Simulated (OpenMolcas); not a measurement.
# KCl (SMILES [Cl][K]), step by step

We compute the energy (HF/ANO-RCC-VTZP), then a single-point energy (CASSCF(6,6)/ANO-RCC-VTZP), then a single-point energy (CASPT2(6,6)/ANO-RCC-VTZP) of KCl. 

The results are computed with OpenMolcas 26.06.

### 1 The structure to begin with

The species is KCl (2 atoms), meant as a singlet with charge 0. As SMILES, `[Cl][K]`. The coordinates come from a PBE0-D4/def2-TZVP relaxation.

Bond lengths: Cl1–K2 2.684 Å.

### 2 A single-point energy at HF/ANO-RCC-VTZP (DKH2, RICD fitting) (run 1)

Input file step1.inp:

```
&gateway
 coord
 2
 bohr
 Cl     2.15910658    -0.76639733     1.08800982
 K     -2.15910658     0.76639733    -1.08800982
 basis=ANO-RCC-VTZP
 group=NoSym
 ricd

&seward

&scf
 prorbitals=1 1
```

Command:

```console
$ export MOLCAS_MEM=1860
$ pymolcas step1.inp > step1.log
```

Log:

```text
--- Start Module: gateway ---
[...]
--- Stop Module: gateway /rc=_RC_ALL_IS_WELL_ ---
[...]
--- Start Module: seward ---
[...]
      Basis functions           72
--- Stop Module: seward /rc=_RC_ALL_IS_WELL_ ---
[...]
--- Start Module: scf ---
[...]
       Convergence after   9 Iterations
[...]
::    Total SCF energy                              -1062.4725641416
[...]
      Total spin, S                                     0.0000000000
[...]
      Total electronic charge=   36.000000
      Total            charge=   -0.000000
[...]
      Dipole Moment (debye):
      Origin of the operator (angstrom)=   -0.0617    0.0219   -0.0311
                   X= -9.3263E+00               Y=  3.3105E+00               Z= -4.6997E+00           Total=  1.0956E+01
      Quadrupole Moment (debye*angstrom):
[...]
--- Stop Module: scf /rc=_RC_ALL_IS_WELL_ ---
[...]
```

It took 5.1 s on 1 thread of Arm Neoverse V2, shared host; peak memory 0.11 GiB.

### 3 A single-point energy at CASSCF(6,6)/ANO-RCC-VTZP (DKH2, RICD fitting) (run 2)

Input file step2.inp:

```
* ClK CASSCF

&GATEWAY
 Coord
 2
 bohr
 Cl     2.15910658    -0.76639733     1.08800982
 K     -2.15910658     0.76639733    -1.08800982
 Basis
 ANO-RCC-VTZP
 Group
 NoSym
 RICD

&SEWARD

&RASSCF
 FileOrb
 $CurrDir/step1.ScfOrb
 Spin
 1
 Nactel
 6 0 0
 Inactive
 15
 Ras2
 6
 OrbListing
 Nothing
```

Command:

```console
$ export MOLCAS_MEM=1860
$ pymolcas step2.inp > step2.log
```

Log:

```text
--- Start Module: gateway ---
[...]
--- Stop Module: gateway /rc=_RC_ALL_IS_WELL_ ---
[...]
--- Start Module: seward ---
[...]
      Basis functions           72
--- Stop Module: seward /rc=_RC_ALL_IS_WELL_ ---
[...]
--- Start Module: rasscf ---
[...]
      Number of active orbitals                  6
[...]
      Spin quantum number                      0.0
[...]
      Active orbitals                            6
[...]
      Number of CSFs                           175
[...]
      Number of root(s) required                 1
[...]
      Convergence after 28 iterations
[...]
      printout of CI-coefficients larger than  0.05 for root  1
      energy=   -1062.523640
      conf/sym  111111     Coeff  Weight
             1  222000  -0.98634 0.97287
            41  022200   0.05824 0.00339
            43  022020   0.05031 0.00253
            46  022002   0.05031 0.00253
            51  u2ud0d  -0.06859 0.00470
            53  uu2dd0  -0.06859 0.00470
      Natural orbitals and occupation numbers for root  1
      sym 1:   1.972168   1.986445   1.986445   0.019152   0.017895   0.017895
      ************************************************************************************************************************
      *                                                    Final results                                                     *
[...]
::    RASSCF root number  1 Total energy:  -1062.52363990
[...]
      Total electronic charge=   36.000000
      Total            charge=   -0.000000
[...]
      Dipole Moment (debye):
      Origin of the operator (angstrom)=   -0.0617    0.0219   -0.0311
                   X= -9.2604E+00               Y=  3.2871E+00               Z= -4.6665E+00           Total=  1.0878E+01
      Quadrupole Moment (debye*angstrom):
[...]
--- Stop Module: rasscf /rc=_RC_ALL_IS_WELL_ ---
[...]
```

Run time: 9 s. Hardware: 1 thread of Arm Neoverse V2, shared host; peak memory 0.11 GiB.

### 4 The energy at CASPT2(6,6)/ANO-RCC-VTZP (DKH2, RICD fitting, ipea shift 0.25 Eh, pt2 variant SS) (run 3)

Input file step3.inp:

```
* ClK CASPT2

&GATEWAY
 COORD
 2
 bohr
 Cl     2.15910658    -0.76639733     1.08800982
 K     -2.15910658     0.76639733    -1.08800982
 BASIS
 ANO-RCC-VTZP
 GROUP
 NoSym
 RICD

&SEWARD

&RASSCF
 FILEORB
 $CurrDir/step2.RasOrb
 SPIN
 1
 NACTEL
 6 0 0
 INACTIVE
 15
 RAS2
 6
 ORBLISTING
 Nothing

&CASPT2
 IMAGINARY
 0.2
```

Command:

```console
$ export MOLCAS_MEM=1860
$ pymolcas step3.inp > step3.log
```

Log:

```text
--- Start Module: gateway ---
[...]
--- Stop Module: gateway /rc=_RC_ALL_IS_WELL_ ---
[...]
      Basis functions           72
[...]
--- Start Module: rasscf ---
[...]
      Number of active orbitals                  6
[...]
      Spin quantum number                      0.0
[...]
      Active orbitals                            6
[...]
      Number of CSFs                           175
[...]
      Number of root(s) required                 1
[...]
      Convergence after  4 iterations
[...]
      printout of CI-coefficients larger than  0.05 for root  1
      energy=   -1062.523640
      conf/sym  111111     Coeff  Weight
             1  222000  -0.98634 0.97287
            41  022200   0.05824 0.00339
            43  022020   0.05031 0.00253
            46  022002   0.05031 0.00253
            51  u2ud0d  -0.06859 0.00470
            53  uu2dd0  -0.06859 0.00470
      Natural orbitals and occupation numbers for root  1
      sym 1:   1.972168   1.986445   1.986445   0.019152   0.017895   0.017895
      ************************************************************************************************************************
      *                                                    Final results                                                     *
[...]
::    RASSCF root number  1 Total energy:  -1062.52363990
[...]
      Total electronic charge=   36.000000
      Total            charge=   -0.000000
[...]
      Dipole Moment (debye):
      Origin of the operator (angstrom)=   -0.0617    0.0219   -0.0311
                   X= -9.2604E+00               Y=  3.2871E+00               Z= -4.6665E+00           Total=  1.0878E+01
      Quadrupole Moment (debye*angstrom):
[...]
--- Stop Module: rasscf /rc=_RC_ALL_IS_WELL_ ---
[...]
--- Start Module: caspt2 ---
[...]
      E2 (Variational):          -0.3198439567
      Total energy:           -1062.8434838580
[...]
      Reference weight:           0.90780
[...]
::    CASPT2 Root  1     Total energy:  -1062.84348386
[...]
--- Stop Module: caspt2 /rc=_RC_ALL_IS_WELL_ ---
[...]
```

It took 6.6 s on 1 thread of Arm Neoverse V2, shared host; peak memory 0.11 GiB.

### 5 Results

| quantity | value |
| --- | --- |
| run 1, HF/ANO-RCC-VTZP: total energy | -1062.47256 Eh |
| run 1, HF/ANO-RCC-VTZP: dipole moment | 10.96 D |
| run 1, HF/ANO-RCC-VTZP: HOMO energy | -9.11 eV |
| run 1, HF/ANO-RCC-VTZP: LUMO energy | -0.29 eV |
| run 1, HF/ANO-RCC-VTZP: HOMO–LUMO gap | 8.82 eV |
| run 2, CASSCF(6,6)/ANO-RCC-VTZP: total energy | -1062.52364 Eh |
| run 2, CASSCF(6,6)/ANO-RCC-VTZP: dipole moment (CASSCF density) | 10.88 D |
| run 3, CASPT2(6,6)/ANO-RCC-VTZP: total energy | -1062.84348 Eh |
| run 3, CASPT2(6,6)/ANO-RCC-VTZP: dipole moment (CASSCF density) | 10.88 D |
